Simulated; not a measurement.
# Zn2CdO3: one candidate of a structure search, part 2 of 3

Aim: relax a trial structure of Zn2CdO3 and see where it ends.

DFT PBE, scalar-relativistic, plane waves, PAW.

### Step 4. Coarse relaxation

input.yaml

```yaml
crystal:
  lattice:
    - [-1.68025467, 1.68025467, 7.12871684]
    - [1.68025467, -1.68025467, 7.12871684]
    - [1.68025467, 1.68025467, -7.12871684]
  atoms:
    - { symbol: Zn, position: [0.66666667, 0.66666667, 0.0] }
    - { symbol: Zn, position: [0.33333333, 0.33333333, 0.0] }
    - { symbol: Cd, position: [0.0, 0.0, 0.0] }
    - { symbol: O, position: [0.5, 0.5, 0.0] }
    - { symbol: O, position: [0.83333333, 0.83333333, 0.0] }
    - { symbol: O, position: [0.16666667, 0.16666667, 0.0] }
basis:
  ecutwfc: 420
kpoints:
  mp_grid: { grid: [8, 8, 8] }
hamiltonian:
  xc: pbe
scf:
  occupations: { method: gaussian, width: 0.1 }
  lower_state_search: "off"
output:
  forces: true
  stress: true
  eigenvalues: true
relax:
  adjacent_minimum: "off"
  f_tol: 0.04
  max_steps: 70
  cell: { stress_tol: 0.4 }
```

Launch:

```bash
$ dft run input.yaml --threads 1 --pin off --max-ram 2560MiB --backend cpu --events-out ev --progress --plain --runs-dir out
```

Output:

```text
Warning: RAYON_NUM_THREADS=1 ignored (pool sized by the plan → 1); use --threads N
basis.fft_grid_basis auto: the FFT boxes are laid along the combinations [[1, 0, 1], [0, 1, 1], [0, 0, 1]] of the cell's own vectors, 3.361, 3.361 and 7.514 Å long. The dense box has 24×24×54 points. Along the cell's own vectors, as sized, it would have 54×54×54, 5.06 times as many. Of the 16 symmetry operations that the crystal satisfies within crystal.symmetry.tolerance (time reversal apart; of a slab, those that keep its plane) the dense box along the cell's own vectors carries 16, and the one as laid loses 12 of those. basis.fft_grid_basis: typed keeps the cell's own vectors: state it where this run's energies or levels are differenced outside the engine with another run's, or held beside a run that keeps those vectors.
Engine: dft, x86_64-unknown-linux-gnu
Pseudopotentials: kind: paw
Pseudopotential: Zn, paw, valence charge 12, recommended cutoff 420 eV (normal), Zn.paw
Pseudopotential: Cd, paw, valence charge 20, recommended cutoff 420 eV (normal), Cd.paw
Pseudopotential: O, paw, valence charge 6, recommended cutoff 420 eV (normal), O.paw
Functional definition: PBE
  parameter kappa = 0.804
  parameter beta = 0.06672455060314922
  exchange = pbe_x(kappa = kappa, mu = beta*pi^2/3)
  correlation = pbe_c(beta = beta)
Crystal: 6 atoms, lattice volume = 80.505 Å³
Basis set: ecut = 420 eV, 1555 PW (Γ), FFT grids on a1+a3, a2+a3, a3, exchange–correlation on 48×48×108 points (8 copies of the dense FFT grid, shifted against one another)
Bands: 38, of which v1, the nominal top of the filled ones, is band 31 counted from 1 (30 counted from 0)
Symmetry: 16 space group operations
Space group: I4/mmm (ITA 139), of the structure as read, at distance tolerance 4.3e-5 Å
k-points: 59 of 512
Non-local potential: Zn, projectors of the file, l = 0: 2, l = 1: 2, l = 2: 3, l = 3: 1
Non-local potential: Cd, projectors of the file, l = 0: 3, l = 1: 2, l = 2: 2, l = 3: 1
Non-local potential: O, projectors of the file, l = 0: 2, l = 1: 2, l = 2: 1
PAW form: soft (Blöchl's): semilocal exchange-correlation on the pseudo side does not see the compensation charge
PAW one-centre angular grid: Zn, 590 points (default); XC on 64 Gauss nodes
PAW one-centre angular grid: Cd, 590 points (default); XC on 64 Gauss nodes
PAW one-centre angular grid: O, 110 points (default); XC on 64 Gauss nodes
Initial density: superposition of atomic densities (neutral atoms: chi_scale 0, normalization atom), corrected by the library's trained network
Initial wavefunctions: pseudopotential atomic-orbital guess
Functional: x = pbe(κ = 0.804, μ = 0.2195149727645171), c = pbe(β = 0.06672455060314922)
SCF iter   1: F=—  HF=-16593.266242 eV  |F-HF|=—  |Δ(HF+E_count)|=         —  Δρ=1.62e-3  dr2=3.37e-3  ethr=1.77e-3  ⟨swp⟩=5.4  Hψ=8126  notcnv=0  defer=2
preconditioner: auto → Resta (q_TF=auto, 2.612 Å⁻¹)  ε∞=7.3  [insulator: Δε(μ)=0.503 eV  Ē_g=12.093 eV  σ=0.100 eV  W_gap=0.81  n_scr=20 (ndim 8)  ℏωp=30.4 eV  f_vac=0.000  D(μ)=0.24/eV (n_scr^D=0)  ε∞_Penn≈7.3]
SCF iter   2: F=—  HF=-16593.267140 eV  |F-HF|=—  |Δ(HF+E_count)|=   8.98e-4  Δρ=7.04e-4  dr2=1.30e-3  ethr=5.43e-6  ⟨swp⟩=2.3  Hψ=3887  notcnv=0  defer=4
SCF iter   3: F=—  HF=-16593.267083 eV  |F-HF|=—  |Δ(HF+E_count)|=   5.71e-5  Δρ=5.23e-4  dr2=2.71e-4  ethr=2.10e-6  ⟨swp⟩=2.0  Hψ=3183  notcnv=0  defer=4
SCF iter   4: F=—  HF=-16593.266973 eV  |F-HF|=—  |Δ(HF+E_count)|=   1.10e-4  Δρ=1.86e-4  dr2=4.82e-5  ethr=4.37e-7  ⟨swp⟩=2.0  Hψ=3096  notcnv=0  defer=4
SCF iter   5: F=—  HF=-16593.266944 eV  |F-HF|=—  |Δ(HF+E_count)|=   2.88e-5  Δρ=8.03e-5  dr2=5.68e-6  ethr=7.77e-8  ⟨swp⟩=2.0  Hψ=2961  notcnv=0  defer=4
SCF iter   6: F=—  HF=-16593.266942 eV  |F-HF|=—  |Δ(HF+E_count)|=   1.29e-6  Δρ=3.10e-5  dr2=8.13e-7  ethr=9.16e-9  ⟨swp⟩=2.1  Hψ=3507  notcnv=0  defer=4
SCF iter   7: F=-16593.266942 eV  HF=-16593.266942 eV  |F-HF|=2.13e-8  |Δ(HF+E_count)|=   1.89e-8  Δρ=9.18e-6  dr2=5.24e-8  ethr=1.61e-10  ⟨swp⟩=6.4  Hψ=9945  notcnv=0
SCF 1 converged in 7 iterations: F = -16593.266942 eV  dr2 = 5.24e-8
relax step   1: F+E_penalty+E_count = -16593.26694238 eV  Δ(F+E_penalty+E_count) = +0.000e0 eV  max|allowed force component| = 7.084e-1 eV/Å  Δτ_max = 0.0000 Å  P = -16.032 GPa  Ω = 80.505 Å³  (7 SCF iters, dr2 threshold 1.00e-7 eV, accepted)
Crystal: 6 atoms, lattice volume = 69.379 Å³
Basis set: ecut = 420 eV, 1347 PW (Γ), FFT grids on a1+a3, a2+a3, a3, exchange–correlation on 48×48×108 points (8 copies of the dense FFT grid, shifted against one another)
Initial density: handed on by an earlier stage of this run
Initial wavefunctions: those handed on with the density
iter 1 solved again at ethr=1.84e-4 eV; its pass at ethr=3.10e-3 eV (dr2=1.14e-1 eV) is discarded
SCF iter   1: F=—  HF=-16594.111385 eV  |F-HF|=—  |Δ(HF+E_count)|=         —  Δρ=1.34e-2  dr2=1.11e-1  ethr=1.84e-4  ⟨swp⟩=1.1  Hψ=10142  notcnv=0
preconditioner: auto → Resta (q_TF=auto, 2.678 Å⁻¹)  ε∞=7.2  [insulator: Δε(μ)=0.289 eV  Ē_g=13.203 eV  σ=0.100 eV  W_gap=0.93  n_scr=20 (ndim 8)  ℏωp=32.8 eV  f_vac=0.000  D(μ)=0.11/eV (n_scr^D=0)  ε∞_Penn≈7.2]
SCF iter   2: F=—  HF=-16594.082276 eV  |F-HF|=—  |Δ(HF+E_count)|=   2.91e-2  Δρ=5.91e-3  dr2=2.60e-2  ethr=1.79e-4  ⟨swp⟩=2.0  Hψ=3888  notcnv=0
SCF iter   3: F=—  HF=-16594.076940 eV  |F-HF|=—  |Δ(HF+E_count)|=   5.34e-3  Δρ=3.01e-3  dr2=7.02e-3  ethr=4.20e-5  ⟨swp⟩=2.2  Hψ=3691  notcnv=0  defer=8
SCF iter   4: F=—  HF=-16594.075409 eV  |F-HF|=—  |Δ(HF+E_count)|=   1.53e-3  Δρ=1.12e-3  dr2=9.76e-4  ethr=1.13e-5  ⟨swp⟩=2.1  Hψ=3330  notcnv=0  defer=8
SCF iter   5: F=—  HF=-16594.075553 eV  |F-HF|=—  |Δ(HF+E_count)|=   1.44e-4  Δρ=3.20e-4  dr2=1.03e-4  ethr=1.57e-6  ⟨swp⟩=2.4  Hψ=3459  notcnv=0  defer=8
SCF iter   6: F=—  HF=-16594.075633 eV  |F-HF|=—  |Δ(HF+E_count)|=   8.05e-5  Δρ=8.58e-5  dr2=6.09e-6  ethr=1.66e-7  ⟨swp⟩=2.2  Hψ=3593  notcnv=0  defer=8
SCF iter   7: F=—  HF=-16594.075635 eV  |F-HF|=—  |Δ(HF+E_count)|=   2.01e-6  Δρ=3.43e-5  dr2=1.01e-6  ethr=9.82e-9  ⟨swp⟩=2.1  Hψ=3370  notcnv=0  defer=8
SCF iter   8: F=-16594.075635 eV  HF=-16594.075635 eV  |F-HF|=6.46e-9  |Δ(HF+E_count)|=   1.29e-7  Δρ=6.27e-6  dr2=3.08e-8  ethr=9.68e-10  ⟨swp⟩=7.9  Hψ=9557  notcnv=0
SCF 2 converged in 8 iterations: F = -16594.075635 eV  dr2 = 3.08e-8
relax step   2: F+E_penalty+E_count = -16594.07563505 eV  Δ(F+E_penalty+E_count) = -8.087e-1 eV  max|allowed force component| = 4.700e-1 eV/Å  Δτ_max = 0.0667 Å  P = -1.490 GPa  Ω = 69.379 Å³  energy of the carried Pulay correction = +3.779e-2 eV  (8 SCF iters, dr2 threshold 6.00e-7 eV, accepted)
Crystal: 6 atoms, lattice volume = 67.756 Å³
Basis set: ecut = 420 eV, 1331 PW (Γ), FFT grids on a1+a3, a2+a3, a3, exchange–correlation on 48×48×108 points (8 copies of the dense FFT grid, shifted against one another)
iter 1 solved again at ethr=5.12e-5 eV; its pass at ethr=3.10e-3 eV (dr2=3.18e-2 eV) is discarded
SCF iter   1: F=—  HF=-16594.147141 eV  |F-HF|=—  |Δ(HF+E_count)|=         —  Δρ=9.88e-3  dr2=3.18e-2  ethr=5.12e-5  ⟨swp⟩=1.1  Hψ=10519  notcnv=0
preconditioner: auto → Resta (q_TF=auto, 2.688 Å⁻¹)  ε∞=7.2  [insulator: Δε(μ)=0.150 eV  Ē_g=13.283 eV  σ=0.100 eV  W_gap=0.69  n_scr=20 (ndim 8)  ℏωp=33.1 eV  f_vac=0.000  D(μ)=0.18/eV (n_scr^D=0)  ε∞_Penn≈7.2]
SCF iter   2: F=—  HF=-16594.136446 eV  |F-HF|=—  |Δ(HF+E_count)|=   1.07e-2  Δρ=4.62e-3  dr2=6.96e-3  ethr=5.12e-5  ⟨swp⟩=2.0  Hψ=3414  notcnv=0
SCF iter   3: F=—  HF=-16594.134836 eV  |F-HF|=—  |Δ(HF+E_count)|=   1.61e-3  Δρ=1.12e-3  dr2=4.73e-4  ethr=1.12e-5  ⟨swp⟩=2.0  Hψ=3689  notcnv=0
SCF iter   4: F=—  HF=-16594.134568 eV  |F-HF|=—  |Δ(HF+E_count)|=   2.68e-4  Δρ=4.01e-4  dr2=5.49e-5  ethr=7.62e-7  ⟨swp⟩=2.0  Hψ=3628  notcnv=0
SCF iter   5: F=—  HF=-16594.134686 eV  |F-HF|=—  |Δ(HF+E_count)|=   1.18e-4  Δρ=8.82e-5  dr2=4.76e-6  ethr=8.86e-8  ⟨swp⟩=2.0  Hψ=3611  notcnv=0
SCF iter   6: F=-16594.134688 eV  HF=-16594.134688 eV  |F-HF|=5.89e-8  |Δ(HF+E_count)|=   2.21e-6  Δρ=2.56e-5  dr2=5.15e-7  ethr=9.68e-10  ⟨swp⟩=6.4  Hψ=10026  notcnv=0
SCF 3 converged in 6 iterations: F = -16594.134688 eV  dr2 = 5.15e-7
relax step   3: F+E_penalty+E_count = -16594.13468821 eV  Δ(F+E_penalty+E_count) = -5.905e-2 eV  max|allowed force component| = 2.651e-2 eV/Å  Δτ_max = 0.0533 Å  P = +2.353 GPa  Ω = 67.756 Å³  energy of the carried Pulay correction = +4.378e-2 eV  (6 SCF iters, dr2 threshold 6.00e-7 eV, accepted)
[... 10 lines left out ...]
relax step   4: F+E_penalty+E_count = -16594.13985566 eV  Δ(F+E_penalty+E_count) = -5.167e-3 eV  max|allowed force component| = 1.173e-2 eV/Å  Δτ_max = 0.0045 Å  P = +0.388 GPa  Ω = 68.663 Å³  energy of the carried Pulay correction = +4.042e-2 eV  (6 SCF iters, dr2 threshold 6.00e-7 eV, accepted)
[... 11 lines left out ...]
relax step   5: F+E_penalty+E_count = -16594.13983624 eV  Δ(F+E_penalty+E_count) = +1.942e-5 eV  max|allowed force component| = 1.756e-2 eV/Å  Δτ_max = 0.0019 Å  P = -0.025 GPa  Ω = 68.877 Å³  energy of the carried Pulay correction = +3.963e-2 eV  (6 SCF iters, dr2 threshold 6.00e-7 eV, accepted)
[... 11 lines left out ...]
relax step   6: F+E_penalty+E_count = -16594.11840134 eV  Δ(F+E_penalty+E_count) = +2.143e-2 eV  max|allowed force component| = 1.825e-2 eV/Å  Δτ_max = 0.0000 Å  P = -0.462 GPa  Ω = 68.877 Å³  stress off target by 7.93e-1 GPa  SCF on the basis re-selected at this cell (its energy is not comparable with the rows above)  (6 SCF iters)
[... 13 lines left out ...]
relax step   7: F+E_penalty+E_count = -16594.12028004 eV  Δ(F+E_penalty+E_count) = -1.879e-3 eV  max|allowed force component| = 1.146e-2 eV/Å  Δτ_max = 0.0047 Å  P = -0.012 GPa  Ω = 68.655 Å³  energy of the carried Pulay correction = +9.471e-4 eV  (6 SCF iters, dr2 threshold 6.00e-7 eV, accepted)
iter 1 solved again at ethr=7.71e-8 eV; its pass at ethr=3.10e-3 eV (dr2=4.78e-5 eV) is discarded
SCF iter   1: F=—  HF=-16594.119071 eV  |F-HF|=—  |Δ(HF+E_count)|=         —  Δρ=5.24e-5  dr2=2.77e-7  ethr=7.71e-8  ⟨swp⟩=3.0  Hψ=13883  notcnv=0
preconditioner: auto → Resta (q_TF=auto, 2.682 Å⁻¹)  ε∞=7.3  [insulator: Δε(μ)=0.187 eV  Ē_g=13.153 eV  σ=0.100 eV  W_gap=0.81  n_scr=20 (ndim 8)  ℏωp=32.9 eV  f_vac=0.000  D(μ)=0.15/eV (n_scr^D=0)  ε∞_Penn≈7.3]
SCF iter   2: F=—  HF=-16594.119198 eV  |F-HF|=—  |Δ(HF+E_count)|=   1.27e-4  Δρ=2.77e-5  dr2=1.19e-7  ethr=4.47e-10  ⟨swp⟩=2.0  Hψ=4056  notcnv=0
SCF iter   3: F=—  HF=-16594.119198 eV  |F-HF|=—  |Δ(HF+E_count)|=   1.50e-7  Δρ=7.87e-6  dr2=1.06e-8  ethr=1.92e-10  ⟨swp⟩=2.0  Hψ=3336  notcnv=0
iter 4 did not close the SCF: its close was put off for the readings that it lacked (scf_convergence_deferred on its scf_iter line)
SCF iter   4: F=-16594.119198 eV  HF=-16594.119198 eV  |F-HF|=1.75e-9  |Δ(HF+E_count)|=   7.29e-9  Δρ=2.17e-6  dr2=3.14e-9  ethr=1.71e-11  ⟨swp⟩=2.0  Hψ=3808  notcnv=0
iter 5 did not close the SCF: its close was put off for the readings that it lacked (scf_convergence_deferred on its scf_iter line)
SCF iter   5: F=-16594.119198 eV  HF=-16594.119198 eV  |F-HF|=2.62e-10  |Δ(HF+E_count)|=  1.42e-10  Δρ=6.43e-7  dr2=5.77e-10  ethr=5.06e-12  ⟨swp⟩=2.0  Hψ=3261  notcnv=0
SCF iter   6: F=-16594.119198 eV  HF=-16594.119198 eV  |F-HF|=6.55e-11  |Δ(HF+E_count)|=  3.64e-11  Δρ=2.80e-7  dr2=9.60e-11  ethr=1.00e-12  ⟨swp⟩=1.8  Hψ=6909  notcnv=0
SCF 8 converged in 6 iterations: F = -16594.119198 eV  dr2 = 9.60e-11
relax step   8: F+E_penalty+E_count = -16594.11919794 eV  Δ(F+E_penalty+E_count) = +1.082e-3 eV  max|allowed force component| = 1.148e-2 eV/Å  Δτ_max = 0.0000 Å  P = -0.023 GPa  Ω = 68.655 Å³  stress off target by 6.31e-2 GPa  SCF on the basis re-selected at this cell (its energy is not comparable with the rows above)  (6 SCF iters)
basis re-selected at this cell: Δ(F+E_penalty+E_count) = +1.082e-3 eV, ΔP = -0.012 GPa vs the last step (what re-selecting the basis moved, of the pressure what is left beyond the Pulay correction that the steps carried, after the strain that the cell walked since its last selection, with what the two solves' SCF thresholds leave and, on support functions, any second-order correction that the steps lacked; it is no measure of the basis error at this ecutwfc). This SCF's stress stands 6.31e-2 GPa from its target on what of the cell is left free (relax.cell.stress_tol is 4.00e-1 GPa) and its largest allowed force component is 1.15e-2 eV/Å (relax.f_tol is 4.00e-2 eV/Å): within both
SCF converged after 6 iterations
Free energy (F): -16594.119198 eV
Harris-Foulkes:  -16594.119198 eV  (|F-HF|=6.55e-11)
Internal energy: -16594.118458 eV  (E = F + TS)
E sigma→0 (E₀):  -16594.118828 eV
Entropy (-TS):   -0.000740 eV (-0.123 meV/atom)
Fermi energy:    10.530800 eV
--- Per-component energies (eV) ---
  E_band       = -242.721284
  E_kinetic    = 1289.294510
  E_local      = -6786.395208  (includes V_loc(G=0)·N_el)
  E_nonlocal   = 1421.953058
  E_hartree    = 2950.850429
  E_xc         = -668.894222
  E_vxc        = -603.754517  (∫ρ·V_xc dr)
  E_paw        = -8227.418080  (= ΣΔE_a)
  E_vpaw       = -1465.526219  (= ΣTr[D̂ρ^β])
  E_aug_tail   = 0.006473  (compensation charges beyond the density's cutoff)
  E_ewald      = -6573.515419
  E_smearing   = -0.000740  (= −TS)
  E_closure    = -0.000000  (closes the sum)
  Σ components = -16594.119198   (vs F -16594.119198, Δ=0.00e0)
--- Forces (eV/Å), atoms counted from 1 ---
  atom   1  Zn     0.00000000     0.00000000    -0.00720728
  atom   2  Zn     0.00000000     0.00000000     0.00720728
  atom   3  Cd     0.00000000     0.00000000     0.00000000
  atom   4  O      0.00000000     0.00000000     0.00000000
  atom   5  O      0.00000000     0.00000000    -0.01148237
  atom   6  O      0.00000000     0.00000000     0.01148237
  max |Σ_I F_I| component: 6.94e-18 eV/Å
--- Stress (GPa, compression-positive) ---
       -0.003259       0.000000      -0.000000
        0.000000      -0.003259      -0.000000
        0.000000      -0.000000      -0.063138
  P = ⅓ Tr σ = -0.0232 GPa (-0.232 kbar)
--- Band table (eV; the first three rows and the last of 59) ---
  k-point 0: bands = ["-89.9916", "-51.1082", "-51.0892", "-51.0892", "-7.5448", "-6.9108", "-6.4949", "3.2815", "3.4712", "3.9654", "3.9654", "4.1310", "4.4462", "5.0132", "5.1142", "5.2158", "5.2588", "5.2588", "5.4135", "5.4518", "5.4518", "5.5165", "6.9132", "7.1811", "8.1684", "8.1684", "8.2337", "8.2337", "8.8072", "9.0726", "9.0726", "10.2847", "14.7027", "14.9865", "19.4812", "20.4039", "21.1837", "22.2992"]
  k-point 1: bands = ["-89.9914", "-51.1079", "-51.0911", "-51.0911", "-7.3789", "-6.8130", "-6.4462", "3.3451", "3.4209", "3.6125", "3.7180", "3.8940", "4.6775", "4.9607", "5.0329", "5.0513", "5.0562", "5.2002", "5.2902", "5.4709", "5.5077", "5.5101", "6.7486", "6.8971", "8.0321", "8.0551", "8.0638", "8.6133", "8.9748", "9.0543", "9.1353", "12.0594", "15.2214", "15.6986", "19.2271", "19.7456", "20.4392", "20.7832"]
  k-point 2: bands = ["-89.9910", "-51.1071", "-51.0958", "-51.0957", "-7.0075", "-6.6409", "-6.3668", "3.0840", "3.3140", "3.5901", "3.6346", "3.7302", "4.5829", "4.8076", "4.8780", "4.9095", "5.0367", "5.2035", "5.3598", "5.4973", "5.5008", "5.5532", "6.8366", "6.9583", "7.4311", "7.4984", "7.6423", "8.4162", "8.6662", "9.5973", "9.7227", "14.0916", "16.4268", "17.1989", "17.9859", "18.3540", "19.6621", "19.8849"]
  k-point 58: bands = ["-89.9916", "-51.1082", "-51.0892", "-51.0892", "-7.2693", "-7.2629", "-6.4417", "3.2803", "3.6504", "3.9567", "3.9567", "4.1313", "4.7992", "5.0257", "5.2046", "5.2169", "5.2169", "5.4089", "5.5180", "5.5208", "5.5537", "5.5537", "5.6728", "7.6824", "7.6942", "7.7459", "7.7459", "8.6288", "8.6288", "9.0594", "9.0594", "12.8950", "13.0015", "14.1178", "19.9352", "21.0300", "23.1255", "23.8171"]
--- Relaxed structure (6 steps of the walk, 6 accepted, 2 SCFs on fresh bases) ---
  F+E_penalty+E_count = -16594.11919794 eV   max|allowed force component| = 1.148e-2 eV/Å   (the final SCF, on the basis selected at the relaxed cell)
  cell:  # Å, volume = 68.6553 Å³
    - [-1.6043802170583716, 1.6043802170583716, 6.668062531815097]
    - [1.6043802170583716, -1.6043802170583716, 6.668062531815097]
    - [1.6043802170583716, 1.6043802170583716, -6.668062531815097]
  atoms:
    - { symbol: Zn, position: [0.6711844371747865, 0.6711844371747865, -1.3658479777495305e-33] }
    - { symbol: Zn, position: [0.3288155628252133, 0.3288155628252133, -1.6039029534970574e-33] }
    - { symbol: Cd, position: [1.6222867919633477e-19, 1.6222867919633492e-19, 2.9140379074947617e-34] }
    - { symbol: O, position: [0.49999999999999994, 0.49999999999999994, -1.6824069833704617e-36] }
    - { symbol: O, position: [0.8252532455522086, 0.8252532455522086, 1.2978186512248999e-33] }
    - { symbol: O, position: [0.17474675444779147, 0.17474675444779147, 1.1335119967514536e-33] }
```

Wall time 1.9 min (1 thread of AMD EPYC (Zen 3), shared host); peak memory 0.48 GiB.

The steps of the relaxation:

| step | E - E(step 1) (eV/cell) | largest force component (eV/Å) | pressure (GPa) | volume (Å³) |
| --- | --- | --- | --- | --- |
| 1 | 0.0000 | 0.7084 | -16.03 | 80.50 |
| 2 | -0.8087 | 0.4700 | -1.49 | 69.38 |
| 3 | -0.8677 | 0.0265 | 2.35 | 67.76 |
| 4 | -0.8729 | 0.0117 | 0.39 | 68.66 |
| 5 | -0.8729 | 0.0176 | -0.03 | 68.88 |
| 6 | -0.8515 | 0.0182 | -0.46 | 68.88 |
| 7 | -0.8533 | 0.0115 | -0.01 | 68.66 |
| 8 | -0.8523 | 0.0115 | -0.02 | 68.66 |

Step 1 is the start. Steps 6, 8 each repeat the geometry before them on a plane-wave basis chosen anew, so the energy can jump there without any move.

Lengths and angles in the start's conventional setting:

|  | before | after | change |
| --- | --- | --- | --- |
| a (Å) | 3.361 | 3.209 | -4.5 % |
| b (Å) | 3.361 | 3.209 | -4.5 % |
| c (Å) | 14.257 | 13.336 | -6.5 % |
| volume (Å³/atom) | 13.42 | 11.44 | -14.7 % |
| shortest distance (Å) | 2.376 | 2.055 | -13.5 % |
| space group (0.01 Å) | I4/mmm | I4/mmm | same |

Forces and stress were held to the start's 16 operations: a distortion of lower symmetry was not tested.

### Step 5. Spin check on a coarse mesh

input.yaml

```yaml
crystal:
  lattice:
    - [-1.6043802171, 1.6043802171, 6.6680625318]
    - [1.6043802171, -1.6043802171, 6.6680625318]
    - [1.6043802171, 1.6043802171, -6.6680625318]
  atoms:
    - { symbol: Zn, position: [0.6711844372, 0.6711844372, 0.0] }
    - { symbol: Zn, position: [0.3288155628, 0.3288155628, 0.0] }
    - { symbol: Cd, position: [0.0, 0.0, 0.0] }
    - { symbol: O, position: [0.5, 0.5, 0.0], spin: 1.0 }
    - { symbol: O, position: [0.8252532456, 0.8252532456, 0.0], spin: 1.0 }
    - { symbol: O, position: [0.1747467544, 0.1747467544, 0.0], spin: 1.0 }
basis:
  ecutwfc: 420
kpoints:
  mp_grid: { grid: [8, 8, 8] }
hamiltonian:
  xc: pbe
scf:
  occupations: { method: gaussian, width: 0.1 }
  lower_state_search: "off"
output:
  forces: true
  stress: true
  eigenvalues: true
  populations: true
magnetization:
  spin_polarized: true
```

Launch:

```bash
$ dft run input.yaml --threads 1 --pin off --max-ram 2560MiB --backend cpu --events-out ev --progress --plain --runs-dir out
```

Output, cut to the lines that bear on the results:

```text
[...]
SCF converged after 16 iterations
Magnetization: 0.0000 μB (31.0000 up, 31.0000 down)
Absolute magnetization: 0.0000 μB (∫|ρ↑−ρ↓|, with the PAW one-centre terms)
Spin contamination: 0.0000 ħ² per cell (⟨S²⟩ above its minimum at these occupations)
[...]
        0.000000      -0.000000      -0.063123
  P = ⅓ Tr σ = -0.0232 GPa (-0.232 kbar)
--- Band table (eV; the first three rows and the last of 118) ---
[...]
--- Löwdin populations: 6 sites ---
  site symbol       q [e]    m [muB]
     0     Zn     10.6407     0.0000
     1     Zn     10.6407     0.0000
     2     Cd     18.6103     0.0000
     3      O      7.1864     0.0000
     4      O      7.2055    -0.0000
     5      O      7.2055    -0.0000
  spilling = 0.008240 (of n_electrons = 62.000000)
```

Wall time 40 s (1 thread of AMD EPYC (Zen 3), shared host); peak memory 0.52 GiB.

By site:

```csv
atom,Löwdin electrons
Zn1,10.64
Zn2,10.64
Cd3,18.61
O4,7.19
O5,7.21
O6,7.21
```

The Löwdin counts miss 0.51 of the 62 electrons, which the atomic orbitals do not span, so they are no charges.

The same cell is solved with trial moments on O. The largest site moment that stays is 0.00 μB and the cell's total 0.00 μB. The workflow keeps spin only above 0.25 μB on a site, so the next run goes without spin.

(Continued in part 3 of 3.)
